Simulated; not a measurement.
**The first electron to leave Re⁶⁺**

Re⁶⁺ stands in [Xe] 4f14 5d(3/2: 1, 5/2: 0). From which sub-shell is an electron easiest to take? Each removal is a run of its own. The parent's configuration is the lowest that an earlier search found at this level.

The numbers are computed with a radial shooting solver on a logarithmic mesh, Libxc functionals (Dirac Kohn-Sham, BLYP, spin-unpolarised, spherical densities, finite nucleus), except any that are marked as measured or tabulated.

2 further runs of the same task are left out: 2 set aside as unsound or not needed.

### Step 1. The atom as given

* element: rhenium (Z = 75)
* charge: +6
* electrons: 69
* configuration: [Xe] 4f14 5d(3/2: 1, 5/2: 0)
* nuclear rms radius: 5.3698 fm

In the logs a row gives level, spin channel, occupation and eigenvalue; Etot, Ekin, Encl (electron-nucleus), Eh (Hartree) and Exc are energies, all in hartree; err is the last residual, it the number of iterations.

A shell typed twice in an input gives the lower j, then the higher j.

### Step 2. The parent, Re⁶⁺

The parent was computed earlier with the same settings: E = -16708.206056 hartree. Its outer levels (eV):

```
level  occupation  energy (eV)
4d5/2           6      -327.00
5s1/2           2      -160.96
5p1/2           2      -130.00
4f5/2           6      -121.08
4f7/2           8      -118.54
5p3/2           4      -118.02
5d3/2           1      -74.820
5d5/2           0      -73.328
```

### Step 3. Remove 5d3/2: [Xe] 4f14

The run's settings:

```text
Z 75
configuration [Xe] 4f14
relativity Dirac
functional b88,lyp
spin unpolarised
j_filling energy
nucleus finite rms 5.3698 fm
c 137.035999084
```

The log of the run:

```text
1s1/2   1   2.0000       -2632.60108663
2s1/2   1   2.0000        -459.11568357
2p1/2   1   2.0000        -439.58423629
2p3/2   1   4.0000        -386.66247533
3s1/2   1   2.0000        -108.99702756
3p1/2   1   2.0000        -100.25419319
3p3/2   1   4.0000         -88.76010905
3d3/2   1   4.0000         -74.03595459
3d5/2   1   6.0000         -71.54002737
4s1/2   1   2.0000         -25.52772522
4p1/2   1   2.0000         -21.87575413
4p3/2   1   4.0000         -19.19235999
4d3/2   1   4.0000         -13.18658084
4d5/2   1   6.0000         -12.69049795
4f5/2   1   6.0000          -5.11856345
4f7/2   1   8.0000          -5.02505517
5s1/2   1   2.0000          -6.55411940
5p1/2   1   2.0000          -5.40406721
5p3/2   1   4.0000          -4.95066324
Etot -16705.174663845264
Ekin 18883.832240816508
Encl -41541.112031917655
Eh 6282.888377510184
Exc -330.78325025430024
err 4.270387832932293e-09
it 15
```

E − E(parent) = 82.488 eV.

### Step 4. Remove 5p3/2: [Kr] 4d10 4f14 5s2 5p(1/2: 2, 3/2: 3) 5d(3/2: 1, 5/2: 0)

Changes since step 3:

```diff
@@ -1,3 +1,3 @@
 Z 75
-configuration [Xe] 4f14
+configuration [Kr] 4d10 4f14 5s2 5p2 5p3 5d1 5d0
 relativity Dirac
```

The log of the run:

```text
1s1/2   1   2.0000       -2632.72293279
2s1/2   1   2.0000        -459.21545038
2p1/2   1   2.0000        -439.68732843
2p3/2   1   4.0000        -386.76346669
3s1/2   1   2.0000        -109.09143176
3p1/2   1   2.0000        -100.34908717
3p3/2   1   4.0000         -88.85464903
3d3/2   1   4.0000         -74.12992035
3d5/2   1   6.0000         -71.63389845
4s1/2   1   2.0000         -25.62220879
4p1/2   1   2.0000         -21.97027237
4p3/2   1   4.0000         -19.28687233
4d3/2   1   4.0000         -13.28043302
4d5/2   1   6.0000         -12.78423836
4f5/2   1   6.0000          -5.20903085
4f7/2   1   8.0000          -5.11529308
5s1/2   1   2.0000          -6.62333050
5p1/2   1   2.0000          -5.46818256
5p3/2   1   3.0000          -5.00948496
5d3/2   1   1.0000          -3.36230134
5d5/2   1   0.0000          -3.30101332
Etot -16703.53440926214
Ekin 18882.13657044988
Encl -41531.683847269574
Eh 6276.6280158320715
Exc -330.6151482745156
err 5.3764910250459774e-09
it 15
```

E − E(parent) = 127.12 eV.

### Step 5. Remove 4f7/2: [Xe] 4f(5/2: 6, 7/2: 7) 5d(3/2: 1, 5/2: 0)

The run's settings:

```text
Z 75
configuration [Xe] 4f6 4f7 5d1 5d0
relativity Dirac
functional b88,lyp
spin unpolarised
j_filling energy
nucleus finite rms 5.3698 fm
c 137.035999084
```

The log of the run:

```text
1s1/2   1   2.0000       -2633.01827696
2s1/2   1   2.0000        -459.56841452
2p1/2   1   2.0000        -440.02787898
2p3/2   1   4.0000        -387.11155378
3s1/2   1   2.0000        -109.50989579
3p1/2   1   2.0000        -100.76387769
3p3/2   1   4.0000         -89.27264857
3d3/2   1   4.0000         -74.54141839
3d5/2   1   6.0000         -72.04697231
4s1/2   1   2.0000         -25.98979447
4p1/2   1   2.0000         -22.33435262
4p3/2   1   4.0000         -19.63480805
4d3/2   1   4.0000         -13.62003775
4d5/2   1   6.0000         -13.11844860
4f5/2   1   6.0000          -5.52209236
4f7/2   1   7.0000          -5.42508151
5s1/2   1   2.0000          -6.74676440
5p1/2   1   2.0000          -5.57502190
5p3/2   1   4.0000          -5.10097775
5d3/2   1   1.0000          -3.42225436
5d5/2   1   0.0000          -3.35827771
Etot -16703.32087558855
Ekin 18882.79871317684
Encl -41510.42531406907
Eh 6254.348166886056
Exc -330.0424415823734
err 6.060490954577096e-09
it 15
```

E − E(parent) = 132.93 eV.

### Step 6. Remove 4f5/2: [Xe] 4f(5/2: 5, 7/2: 8) 5d(3/2: 1, 5/2: 0)

Changes since step 5:

```diff
@@ -1,3 +1,3 @@
 Z 75
-configuration [Xe] 4f6 4f7 5d1 5d0
+configuration [Xe] 4f5 4f8 5d1 5d0
 relativity Dirac
```

The log of the run:

```text
1s1/2   1   2.0000       -2633.02951640
2s1/2   1   2.0000        -459.58043893
2p1/2   1   2.0000        -440.03974237
2p3/2   1   4.0000        -387.12351033
3s1/2   1   2.0000        -109.52094572
3p1/2   1   2.0000        -100.77510363
3p3/2   1   4.0000         -89.28353913
3d3/2   1   4.0000         -74.55287397
3d5/2   1   6.0000         -72.05835340
4s1/2   1   2.0000         -25.99492785
4p1/2   1   2.0000         -22.33943231
4p3/2   1   4.0000         -19.63933469
4d3/2   1   4.0000         -13.62445708
4d5/2   1   6.0000         -13.12270743
4f5/2   1   5.0000          -5.52611459
4f7/2   1   8.0000          -5.42901536
5s1/2   1   2.0000          -6.74763094
5p1/2   1   2.0000          -5.57575491
5p3/2   1   4.0000          -5.10159363
5d3/2   1   1.0000          -3.42265404
5d5/2   1   0.0000          -3.35866134
Etot -16703.223820550545
Ekin 18882.522680241655
Encl -41509.601640075925
Eh 6253.883876186797
Exc -330.02873690307274
err 6.051289230658151e-09
it 15
```

E − E(parent) = 135.57 eV.

### Step 7. All runs together

```
        case                                       final configuration  Δ-SCF (eV)  −ε of the level emptied (eV)
remove 5d3/2                                                 [Xe] 4f14      82.488                        74.820
remove 5p3/2  [Kr] 4d10 4f14 5s2 5p(1/2: 2, 3/2: 3) 5d(3/2: 1, 5/2: 0)      127.12                        118.02
remove 4f7/2                [Xe] 4f(5/2: 6, 7/2: 7) 5d(3/2: 1, 5/2: 0)      132.93                        118.54
remove 4f5/2                [Xe] 4f(5/2: 5, 7/2: 8) 5d(3/2: 1, 5/2: 0)      135.57                        121.08
```

What this shows: Removal from 5d3/2 costs least (82.488 eV), ahead of 5p3/2 (127.12 eV). 5d3/2 is also the highest occupied level of the parent. NIST lists 82.71 eV (semi-empirical), between the same two configurations. Spin polarisation and multiplet splitting are left out, so open shells lie too high by an amount that depends on their filling.

Timing: 5 timed runs behind this needed 0.19 to 0.23 s of wall time each (median 0.22 s), on one thread (processor not recorded).
